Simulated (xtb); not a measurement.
# C2H7NSSi (SMILES [H]/N=C/CS[SiH3]): GFN2-xTB

What is the vertical singlet–triplet gap of C2H7NSSi at GFN2-xTB? 

The results are computed with xtb 6.7.1.

19 further runs of the same task are left out: 19 set aside as unsound or not needed.

### 1 Starting point

The species is C2H7NSSi (12 atoms), meant as a singlet with charge 0. As SMILES, `[H]/N=C/CS[SiH3]`. Geometry: relaxed at GFN2-xTB. This is one conformer, not always the lowest.

Bond lengths: N1–C2 1.252 Å, C2–C3 1.488 Å, C3–S4 1.837 Å, S4–Si5 2.144 Å, N1–H6 1.017 Å, C2–H7 1.098 Å, C3–H8 1.091 Å, C3–H9 1.088 Å, Si5–H10 1.458 Å, Si5–H11 1.460 Å, Si5–H12 1.450 Å. Some angles: N1–C2–C3 119.9°, C2–C3–S4 108.6°, C3–S4–Si5 99.4°, N1–C2–H7 125.9°, C3–C2–H7 114.3°, C2–N1–H6 115.7°, C2–C3–H8 110.2°, C2–C3–H9 110.3°, S4–C3–H8 107.3°, S4–C3–H9 109.7°.

### 2 Energy and forces at GFN2-xTB

Contents of coord:

```
$coord
     -3.472674110180      3.157203230935      2.579003728583  n
     -1.209500308805      2.489676374672      2.396720746602  c
     -0.551932309219      0.129616314888      1.018505689390  c
      1.783995947953      0.890401155401     -1.433432854574  s
      2.125299383322     -2.750023942862     -3.179350821115  si
     -3.785707242724      4.794896582319      3.536357880580  h
      0.426114343842      3.518613352269      3.154009593784  h
      0.323634496103     -1.225506289081      2.302064365019  h
     -2.231275224391     -0.678525062308      0.149231672062  h
     -0.363904559819     -3.481971562713     -4.108264594936  h
      2.988601866096     -4.525950760262     -1.253701002860  h
      3.967347717823     -2.318429393258     -5.161125505272  h
$end
```

Run with:

```bash
xtb coord --chrg 0 --gfn 2 --grad -P 1 > xtb.out 2> xtb.err
```

Output:

```text
* xtb version 6.7.1
[...]
          :  # basis functions                  39          :
[...]
          :  # electrons                        30          :
[...]
          :  Hamiltonian                  GFN2-xTB          :
[...]
          :  net charge                          0          :
          :  unpaired electrons                  0          :
[...]
   *** convergence criteria satisfied after 14 iterations ***
[...]
         ::                     SUMMARY                     ::
         :::::::::::::::::::::::::::::::::::::::::::::::::::::
         :: total energy             -15.731943698210 Eh    ::
         :: gradient norm              0.000991554206 Eh/a0 ::
         :: HOMO-LUMO gap              3.236326914985 eV    ::
         ::.................................................::
         :: SCC energy               -15.908867884293 Eh    ::
         :: -> isotropic ES            0.028060403669 Eh    ::
         :: -> anisotropic ES          0.001887319069 Eh    ::
         :: -> anisotropic XC          0.015127505493 Eh    ::
         :: -> dispersion             -0.007997168034 Eh    ::
         :: repulsion energy           0.176924186083 Eh    ::
         :: add. restraining           0.000000000000 Eh    ::
         :: total charge               0.000000000000 e     ::
         :::::::::::::::::::::::::::::::::::::::::::::::::::::
[...]
        15        2.0000           -0.3718503             -10.1186 (HOMO)
        16                         -0.2529175              -6.8822 (LUMO)
[...]
     #   Z          covCN         q      C6AA      α(0)
     1   7 n        1.779    -0.299    28.566     7.915
     2   6 c        2.869     0.106    25.652     8.302
     3   6 c        3.805    -0.005    20.657     6.470
     4  16 s        1.900    -0.340   155.913    21.016
     5  14 si       3.638     0.481    98.104    18.997
     6   1 h        0.860     0.151     1.392     1.848
     7   1 h        0.923     0.016     2.795     2.614
     8   1 h        0.925     0.050     2.317     2.381
     9   1 h        0.925     0.061     2.192     2.315
    10   1 h        0.920    -0.073     4.712     3.395
    11   1 h        0.919    -0.076     4.786     3.421
    12   1 h        0.922    -0.072     4.689     3.387
[...]
     #   Z sym  total        # sym  WBO       # sym  WBO       # sym  WBO
 ---------------------------------------------------------------------------
     1   7 n    3.032 --     2 c    1.964     6 h    0.949
     2   6 c    3.965 --     1 n    1.964     3 c    1.031     7 h    0.943
     3   6 c    3.981 --     2 c    1.031     9 h    0.974     4 s    0.969
                             8 h    0.960
     4  16 s    2.106 --     5 si   0.970     3 c    0.969
     5  14 si   3.671 --     4 s    0.970    12 h    0.897    10 h    0.893
                            11 h    0.893
     6   1 h    0.977 --     1 n    0.949
     7   1 h    1.000 --     2 c    0.943
     8   1 h    0.997 --     3 c    0.960
     9   1 h    0.996 --     3 c    0.974
    10   1 h    0.995 --     5 si   0.893
    11   1 h    0.994 --     5 si   0.893
[...]
molecular dipole:
                 x           y           z       tot (Debye)
 q only:        0.155      -0.861      -0.083
   full:        0.285      -0.845       0.203       2.324
molecular quadrupole (traceless):
[...]
          | TOTAL ENERGY              -15.731943698210 Eh   |
          | GRADIENT NORM               0.000991554206 Eh/α |
          | HOMO-LUMO GAP               3.236326914985 eV   |
           -------------------------------------------------
[...]
```

Standard error:

```text
normal termination of xtb
```

It took 0.029 s on 1 thread of Intel Xeon 6975P-C (Granite Rapids), shared host.

### 3 The triplet, same level

Contents of struc.xyz:

```xyz
12
start
N     -1.83766000     1.67072000     1.36475000
C     -0.64004000     1.31748000     1.26829000
C     -0.29207000     0.06859000     0.53897000
S      0.94405000     0.47118000    -0.75854000
Si     1.12466000    -1.45525000    -1.68244000
H     -2.00331000     2.53735000     1.87136000
H      0.22549000     1.86197000     1.66903000
H      0.17126000    -0.64851000     1.21820000
H     -1.18074000    -0.35906000     0.07897000
H     -0.19257000    -1.84258000    -2.17400000
H      1.58150000    -2.39503000    -0.66343000
H      2.09943000    -1.22686000    -2.73115000
```

Run with:

```bash
xtb --grad --gfn2 --uhf 2 --json -- struc.xyz > out.txt
```

Output, shortened:

```text
* xtb version 6.7.1
[...]
          :  # basis functions                  39          :
[...]
          :  # electrons                        30          :
[...]
          :  Hamiltonian                  GFN2-xTB          :
[...]
          :  net charge                          0          :
          :  unpaired electrons                  2          :
[...]
   *** convergence criteria satisfied after 23 iterations ***
[...]
         ::                     SUMMARY                     ::
         :::::::::::::::::::::::::::::::::::::::::::::::::::::
         :: total energy             -15.589795807142 Eh    ::
         :: gradient norm              0.138189026478 Eh/a0 ::
         :: HOMO-LUMO gap              0.441431690466 eV    ::
         ::.................................................::
         :: SCC energy               -15.766719993230 Eh    ::
         :: -> isotropic ES            0.024347178274 Eh    ::
         :: -> anisotropic ES          0.003225993895 Eh    ::
         :: -> anisotropic XC          0.005526599928 Eh    ::
         :: -> dispersion             -0.007973495264 Eh    ::
         :: repulsion energy           0.176924186088 Eh    ::
         :: add. restraining           0.000000000000 Eh    ::
         :: total charge              -0.000000000003 e     ::
         :::::::::::::::::::::::::::::::::::::::::::::::::::::
[...]
        16        0.9998           -0.2308750              -6.2824 (HOMO)
        17        0.0002           -0.2146527              -5.8410 (LUMO)
[...]
molecular dipole:
                 x           y           z       tot (Debye)
 q only:        0.340      -0.825      -0.280
   full:        0.255      -0.752       0.089       2.031
molecular quadrupole (traceless):
[...]
          | TOTAL ENERGY              -15.589795807142 Eh   |
          | GRADIENT NORM               0.138189026478 Eh/α |
          | HOMO-LUMO GAP               0.441431690466 eV   |
           -------------------------------------------------
[...]
```

Standard error:

```text
normal termination of xtb
```

Wall time 0.029 s (1 thread of Intel Xeon 6975P-C (Granite Rapids), shared host).

### 4 What came out

Level: GFN2-xTB.

| quantity | value |
| --- | --- |
| singlet: total energy | -15.73194 Eh |
| singlet: dipole moment | 2.32 D |
| singlet: HOMO energy | -10.12 eV |
| singlet: LUMO energy | -6.88 eV |
| singlet: HOMO–LUMO gap | 3.24 eV |
| singlet: dispersion energy | -21.00 kJ/mol |
| singlet: largest force on an atom | 0.030 eV/Å |
| singlet: mean polarisability (D4 model) | 82.1 bohr³ |
| triplet: total energy | -15.58980 Eh |
| triplet: dipole moment | 2.03 D |
| triplet: HOMO energy (partly filled) | -6.28 eV |
| triplet: LUMO energy | -5.84 eV |
| triplet: dispersion energy | -20.93 kJ/mol |
| triplet: largest force on an atom | 4.565 eV/Å |
| triplet: mean polarisability (D4 model) | 81.9 bohr³ |
| vertical energy of the triplet above the singlet | 3.868 eV |

What this shows: The method runs without spin polarisation, so open shells lack the exchange term that lowers high spin: such gaps come out too high and can have the wrong sign. At this shape the triplet lies 3.87 eV (89 kcal/mol) above the singlet. Mulliken charges (singlet) run from -0.34 on S4 to +0.48 on Si5. Mulliken charges (triplet) run from -0.27 on N1 to +0.46 on Si5.
